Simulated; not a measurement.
# AuS: one candidate structure, part 2 of 4

Aim: relax AuS from this start, GeS type (Pnma, No. 62), and see where it ends.

DFT PBE, scalar-relativistic, plane waves, PAW.

## Step 4: Coarse relaxation

input.yaml

```yaml
crystal:
  lattice:
    - [7.1310938065, 0.0, 0.0]
    - [0.0, 5.0556273295, 0.0]
    - [0.0, 0.0, 4.586011554]
  atoms:
    - { symbol: S, position: [0.8833979093, 0.25, 0.5999404233] }
    - { symbol: S, position: [0.1166020907, 0.75, 0.4000595767] }
    - { symbol: S, position: [0.6166020907, 0.75, 0.0999404233] }
    - { symbol: S, position: [0.3833979093, 0.25, 0.9000595767] }
    - { symbol: Au, position: [0.1445072748, 0.25, 0.2707988462] }
    - { symbol: Au, position: [0.8554927252, 0.75, 0.7292011538] }
    - { symbol: Au, position: [0.3554927252, 0.75, 0.7707988462] }
    - { symbol: Au, position: [0.6445072748, 0.25, 0.2292011538] }
basis:
  ecutwfc: 420
kpoints:
  mp_grid: { grid: [4, 4, 4] }
hamiltonian:
  xc: pbe
scf:
  occupations: { method: gaussian, width: 0.1 }
  lower_state_search: "off"
output:
  forces: true
  stress: true
  eigenvalues: true
relax:
  adjacent_minimum: "off"
  f_tol: 0.04
  max_steps: 70
  cell: { stress_tol: 0.4 }
```

Started as:

```
> dft run input.yaml --threads 1 --pin off --max-ram 2560MiB --backend cpu --events-out ev --progress --plain --runs-dir out
```

What it wrote:

```text
Warning: RAYON_NUM_THREADS=1 ignored (pool sized by the plan → 1); use --threads N
Engine: dft, aarch64-unknown-linux-gnu
Pseudopotentials: kind: paw
Pseudopotential: S, paw, valence charge 6, recommended cutoff 420 eV (normal), S.paw
Pseudopotential: Au, paw, valence charge 19, recommended cutoff 420 eV (normal), Au.paw
Functional definition: PBE
  parameter kappa = 0.804
  parameter beta = 0.06672455060314922
  exchange = pbe_x(kappa = kappa, mu = beta*pi^2/3)
  correlation = pbe_c(beta = beta)
Crystal: 8 atoms, lattice volume = 165.336 Å³
Basis set: ecut = 420 eV, 3257 PW (Γ), exchange–correlation on 96×72×64 points (8 copies of the dense FFT grid, shifted against one another)
Bands: 60, of which v1, the nominal top of the filled ones, is band 50 counted from 1 (49 counted from 0)
Symmetry: 8 space group operations
Space group: Pnma (ITA 62), of the structure as read, at distance tolerance 5.5e-5 Å
k-points: 27 of 64
Non-local potential: S, projectors of the file, l = 0: 2, l = 1: 2, l = 2: 2
Non-local potential: Au, projectors of the file, l = 0: 3, l = 1: 2, l = 2: 2, l = 3: 1
PAW form: soft (Blöchl's): semilocal exchange-correlation on the pseudo side does not see the compensation charge
PAW one-centre angular grid: S, 110 points (default); XC on 64 Gauss nodes
PAW one-centre angular grid: Au, 590 points (default); XC on 64 Gauss nodes
Initial density: superposition of atomic densities (neutral atoms: chi_scale 0, normalization atom), corrected by the library's trained network
Initial wavefunctions: pseudopotential atomic-orbital guess
Functional: x = pbe(κ = 0.804, μ = 0.2195149727645171), c = pbe(β = 0.06672455060314922)
SCF iter   1: F=—  HF=-56205.512111 eV  |F-HF|=—  |Δ(HF+E_count)|=         —  Δρ=2.97e-3  dr2=1.20e-2  ethr=1.77e-3  ⟨swp⟩=6.1  Hψ=5976  notcnv=0  defer=27
preconditioner: auto → Resta (q_TF=auto, 2.509 Å⁻¹)  ε∞=8.4  [insulator: Δε(μ)=0.223 eV  Ē_g=8.750 eV  σ=0.100 eV  W_gap=0.88  n_scr=38 (ndim 8)  ℏωp=23.8 eV  f_vac=0.005  D(μ)=0.25/eV (n_scr^D=0)  ε∞_Penn≈8.4]
SCF iter   2: F=—  HF=-56205.513041 eV  |F-HF|=—  |Δ(HF+E_count)|=   9.30e-4  Δρ=1.57e-3  dr2=3.50e-3  ethr=1.20e-5  ⟨swp⟩=2.1  Hψ=2316  notcnv=0  defer=29
SCF iter   3: F=—  HF=-56205.512946 eV  |F-HF|=—  |Δ(HF+E_count)|=   9.50e-5  Δρ=2.33e-4  dr2=6.02e-5  ethr=3.50e-6  ⟨swp⟩=2.0  Hψ=2423  notcnv=0  defer=29
SCF iter   4: F=—  HF=-56205.513076 eV  |F-HF|=—  |Δ(HF+E_count)|=   1.30e-4  Δρ=8.58e-5  dr2=9.46e-6  ethr=6.02e-8  ⟨swp⟩=2.4  Hψ=2415  notcnv=0  defer=29
SCF iter   5: F=—  HF=-56205.513083 eV  |F-HF|=—  |Δ(HF+E_count)|=   6.10e-6  Δρ=1.49e-5  dr2=3.45e-7  ethr=9.46e-9  ⟨swp⟩=2.0  Hψ=2431  notcnv=0  defer=29
SCF iter   6: F=-56205.513083 eV  HF=-56205.513083 eV  |F-HF|=4.13e-9  |Δ(HF+E_count)|=   2.26e-7  Δρ=4.38e-6  dr2=4.03e-8  ethr=1.00e-10  ⟨swp⟩=9.2  Hψ=6765  notcnv=0
SCF 1 converged in 6 iterations: F = -56205.513083 eV  dr2 = 4.03e-8
relax step   1: F+E_penalty+E_count = -56205.51308278 eV  Δ(F+E_penalty+E_count) = +0.000e0 eV  max|allowed force component| = 1.365e-2 eV/Å  Δτ_max = 0.0000 Å  P = +0.119 GPa  Ω = 165.336 Å³  (6 SCF iters, dr2 threshold 1.00e-7 eV, accepted)
Initial density: handed on by an earlier stage of this run
Initial wavefunctions: pseudopotential atomic-orbital guess (no wavefunctions were taken with the density)
iter 1 solved again at ethr=9.28e-8 eV; its pass at ethr=3.10e-3 eV (dr2=9.28e-5 eV) is discarded
SCF iter   1: F=—  HF=-56205.512958 eV  |F-HF|=—  |Δ(HF+E_count)|=         —  Δρ=4.53e-6  dr2=4.31e-8  ethr=9.28e-8  ⟨swp⟩=3.0  Hψ=10151  notcnv=0
preconditioner: auto → Resta (q_TF=auto, 2.509 Å⁻¹)  ε∞=8.4  [insulator: Δε(μ)=0.204 eV  Ē_g=8.741 eV  σ=0.100 eV  W_gap=0.85  n_scr=38 (ndim 8)  ℏωp=23.8 eV  f_vac=0.004  D(μ)=0.30/eV (n_scr^D=0)  ε∞_Penn≈8.4]
SCF iter   2: F=—  HF=-56205.513083 eV  |F-HF|=—  |Δ(HF+E_count)|=   1.25e-4  Δρ=2.69e-6  dr2=1.49e-8  ethr=4.31e-11  ⟨swp⟩=2.3  Hψ=2935  notcnv=0
iter 3 did not close the SCF: its close was put off for the readings that it lacked (scf_convergence_deferred on its scf_iter line)
SCF iter   3: F=-56205.513083 eV  HF=-56205.513083 eV  |F-HF|=1.54e-9  |Δ(HF+E_count)|=   1.00e-8  Δρ=1.04e-6  dr2=2.59e-9  ethr=1.49e-11  ⟨swp⟩=2.0  Hψ=2336  notcnv=0
iter 4 did not close the SCF: its close was put off for the readings that it lacked (scf_convergence_deferred on its scf_iter line)
SCF iter   4: F=-56205.513083 eV  HF=-56205.513083 eV  |F-HF|=7.28e-11  |Δ(HF+E_count)|=   1.98e-9  Δρ=3.82e-7  dr2=2.13e-10  ethr=2.59e-12  ⟨swp⟩=2.0  Hψ=2414  notcnv=0
iter 5 did not close the SCF: its close was put off for the readings that it lacked (scf_convergence_deferred on its scf_iter line)
SCF iter   5: F=-56205.513083 eV  HF=-56205.513083 eV  |F-HF|=7.28e-12  |Δ(HF+E_count)|=  1.16e-10  Δρ=1.24e-7  dr2=1.29e-11  ethr=1.00e-12  ⟨swp⟩=1.0  Hψ=1620  notcnv=0
SCF iter   6: F=-56205.513083 eV  HF=-56205.513083 eV  |F-HF|=2.91e-11  |Δ(HF+E_count)|=  1.46e-11  Δρ=1.27e-8  dr2=3.00e-13  ethr=1.00e-12  ⟨swp⟩=1.4  Hψ=3535  notcnv=0
SCF 2 converged in 6 iterations: F = -56205.513083 eV  dr2 = 3.00e-13
relax step   2: F+E_penalty+E_count = -56205.51308279 eV  Δ(F+E_penalty+E_count) = -1.587e-8 eV  max|allowed force component| = 1.365e-2 eV/Å  Δτ_max = 0.0000 Å  P = +0.119 GPa  Ω = 165.336 Å³  stress off target by 2.75e-1 GPa  SCF on the basis re-selected at this cell (its energy is not comparable with the rows above)  (6 SCF iters)
basis re-selected at this cell: Δ(F+E_penalty+E_count) = -1.587e-8 eV, ΔP = +0.000 GPa vs the last step (what re-selecting the basis moved, of the pressure what is left beyond the Pulay correction that the steps carried, after the strain that the cell walked since its last selection, with what the two solves' SCF thresholds leave and, on support functions, any second-order correction that the steps lacked; it is no measure of the basis error at this ecutwfc). This SCF's stress stands 2.75e-1 GPa from its target on what of the cell is left free (relax.cell.stress_tol is 4.00e-1 GPa) and its largest allowed force component is 1.37e-2 eV/Å (relax.f_tol is 4.00e-2 eV/Å): within both
SCF converged after 6 iterations
Free energy (F): -56205.513083 eV
Harris-Foulkes:  -56205.513083 eV  (|F-HF|=2.91e-11)
Internal energy: -56205.511567 eV  (E = F + TS)
E sigma→0 (E₀):  -56205.512325 eV
Entropy (-TS):   -0.001516 eV (-0.190 meV/atom)
Fermi energy:    11.048005 eV
--- Per-component energies (eV) ---
  E_band       = -1452.155703
  E_kinetic    = 2837.297464
  E_local      = -10788.919235  (includes V_loc(G=0)·N_el)
  E_nonlocal   = 410.399582
  E_hartree    = 4499.472856
  E_xc         = -1296.141627
  E_vxc        = -1444.815797  (∫ρ·V_xc dr)
  E_paw        = -41226.731051  (= ΣΔE_a)
  E_vpaw       = -1465.069081  (= ΣTr[D̂ρ^β])
  E_aug_tail   = 0.005655  (compensation charges beyond the density's cutoff)
  E_ewald      = -10640.895210
  E_smearing   = -0.001516  (= −TS)
  E_closure    = 0.000000  (closes the sum)
  Σ components = -56205.513083   (vs F -56205.513083, Δ=0.00e0)
--- Forces (eV/Å), atoms counted from 1 ---
  atom   1  S     -0.01365047    -0.00000000    -0.00714811
  atom   2  S      0.01365047     0.00000000     0.00714811
  atom   3  S      0.01365047     0.00000000    -0.00714811
  atom   4  S     -0.01365047     0.00000000     0.00714811
  atom   5  Au     0.00607007     0.00000000    -0.01274243
  atom   6  Au    -0.00607007     0.00000000     0.01274243
  atom   7  Au    -0.00607007     0.00000000    -0.01274243
  atom   8  Au     0.00607007     0.00000000     0.01274243
  max |Σ_I F_I| component: 1.73e-18 eV/Å
--- Stress (GPa, compression-positive) ---
        0.022302       0.000000       0.000000
        0.000000       0.275379       0.000000
        0.000000       0.000000       0.060068
  P = ⅓ Tr σ = 0.1192 GPa (1.192 kbar)
--- Band table (eV; the first three rows and the last of 27) ---
  k-point 0: bands = ["-94.4482", "-94.4481", "-94.4481", "-94.4480", "-46.1102", "-46.1080", "-46.1040", "-46.1034", "-45.9165", "-45.9147", "-45.9127", "-45.9120", "-45.6587", "-45.6573", "-45.6552", "-45.6545", "-3.5914", "-2.4973", "-2.2084", "-1.9403", "4.1481", "4.4588", "4.6156", "4.6773", "4.7894", "5.3070", "6.3999", "6.4609", "6.5834", "6.6098", "6.7966", "7.0008", "7.0542", "7.0613", "7.1741", "7.1920", "7.2458", "7.5330", "7.5619", "7.8302", "8.0289", "8.2404", "8.3907", "8.6132", "8.8099", "8.8913", "9.1916", "9.5623", "9.6410", "9.7245", "9.9871", "10.5894", "12.7814", "13.1611", "13.2380", "15.3614", "15.4235", "15.5252", "17.9198", "18.1424"]
  k-point 1: bands = ["-94.4482", "-94.4481", "-94.4481", "-94.4480", "-46.1099", "-46.1084", "-46.1039", "-46.1035", "-45.9159", "-45.9144", "-45.9131", "-45.9125", "-45.6585", "-45.6575", "-45.6551", "-45.6546", "-3.4168", "-2.6629", "-2.1140", "-1.9589", "4.3579", "4.6309", "4.6522", "4.6771", "4.8728", "5.0793", "6.1625", "6.1988", "6.4341", "6.5579", "6.7655", "6.9113", "6.9689", "7.1476", "7.1615", "7.2040", "7.4176", "7.4905", "7.5569", "7.8846", "7.9180", "8.2990", "8.3306", "8.4018", "8.6544", "8.8450", "9.2470", "9.3348", "9.6492", "9.9049", "9.9890", "10.2557", "13.2128", "13.7107", "14.2469", "14.4191", "15.3711", "16.6053", "17.4363", "18.0612"]
  k-point 2: bands = ["-94.4481", "-94.4481", "-94.4480", "-94.4480", "-46.1092", "-46.1092", "-46.1037", "-46.1037", "-45.9144", "-45.9144", "-45.9135", "-45.9135", "-45.6581", "-45.6581", "-45.6549", "-45.6549", "-3.0219", "-3.0219", "-2.0115", "-2.0115", "4.6414", "4.6414", "4.7949", "4.7949", "4.8346", "4.8346", "5.8648", "5.8648", "6.4592", "6.4592", "6.9288", "6.9288", "7.2401", "7.2401", "7.2761", "7.2761", "7.5175", "7.5175", "7.5428", "7.5428", "7.8448", "7.8448", "8.2371", "8.2371", "8.7275", "8.7275", "9.3596", "9.3596", "9.3939", "9.3939", "10.1578", "10.1578", "13.8474", "13.8474", "15.2664", "15.2664", "16.1456", "16.1456", "17.4697", "17.4697"]
  k-point 26: bands = ["-94.4481", "-94.4481", "-94.4481", "-94.4481", "-46.1064", "-46.1064", "-46.1064", "-46.1064", "-45.9140", "-45.9140", "-45.9140", "-45.9140", "-45.6565", "-45.6565", "-45.6565", "-45.6565", "-2.3939", "-2.3939", "-2.3939", "-2.3939", "4.3673", "4.3673", "4.3673", "4.3673", "5.2113", "5.2113", "5.2113", "5.2113", "6.1941", "6.1941", "6.1941", "6.1941", "7.0241", "7.0241", "7.0241", "7.0241", "7.3039", "7.3039", "7.3039", "7.3039", "8.0088", "8.0088", "8.0088", "8.0088", "9.3174", "9.3174", "9.3174", "9.3174", "11.3630", "11.3630", "11.3630", "11.3630", "14.5676", "14.5676", "14.5676", "14.5676", "16.8073", "16.8073", "16.8073", "16.8073"]
--- Relaxed structure (1 steps of the walk, 1 accepted, 1 SCFs on fresh bases) ---
  F+E_penalty+E_count = -56205.51308279 eV   max|allowed force component| = 1.365e-2 eV/Å   (the final SCF, on the basis selected at the relaxed cell)
  cell:  # Å, volume = 165.3356 Å³
    - [7.1310938065, 0.0, 0.0]
    - [0.0, 5.0556273295, 0.0]
    - [0.0, 0.0, 4.586011554]
  atoms:
    - { symbol: S, position: [0.8833979093, 0.24999999999999997, 0.5999404233] }
    - { symbol: S, position: [0.1166020907, 0.7499999999999999, 0.4000595767] }
    - { symbol: S, position: [0.6166020907, 0.7499999999999999, 0.0999404233] }
    - { symbol: S, position: [0.38339790930000006, 0.24999999999999997, 0.9000595766999999] }
    - { symbol: Au, position: [0.1445072748, 0.24999999999999997, 0.27079884619999994] }
    - { symbol: Au, position: [0.8554927252, 0.7499999999999999, 0.7292011538] }
    - { symbol: Au, position: [0.3554927252, 0.7499999999999999, 0.7707988461999999] }
    - { symbol: Au, position: [0.6445072748, 0.24999999999999997, 0.2292011538] }
```

It took 31 s on 1 thread of Arm Neoverse V2, shared host; peak memory 0.5 GiB.

Step by step:

```
step  energy from step 1 (eV/cell)  largest force component (eV/Å)  pressure (GPa)  volume (Å³)
   1                        0.0000                          0.0137            0.12       165.34
   2                        0.0000                          0.0137            0.12       165.34
```

Step 1 is the start. Step 2 repeats the geometry before it on a plane-wave basis chosen anew for that cell, so its energy need not be comparable with the rows above.

|  | before | after | change |
| --- | --- | --- | --- |
| a (Å) | 7.131 | 7.131 | 0.0 % |
| b (Å) | 5.056 | 5.056 | 0.0 % |
| c (Å) | 4.586 | 4.586 | 0.0 % |
| volume (Å³/atom) | 20.67 | 20.67 | 0.0 % |
| shortest distance (Å) | 2.397 | 2.397 | 0.0 % |
| space group (0.01 Å) | Pnma | Pnma | same |

Forces and stress were held to the start's 8 operations: a distortion of lower symmetry was not tested.

(Part 2 of 4 ends here.)
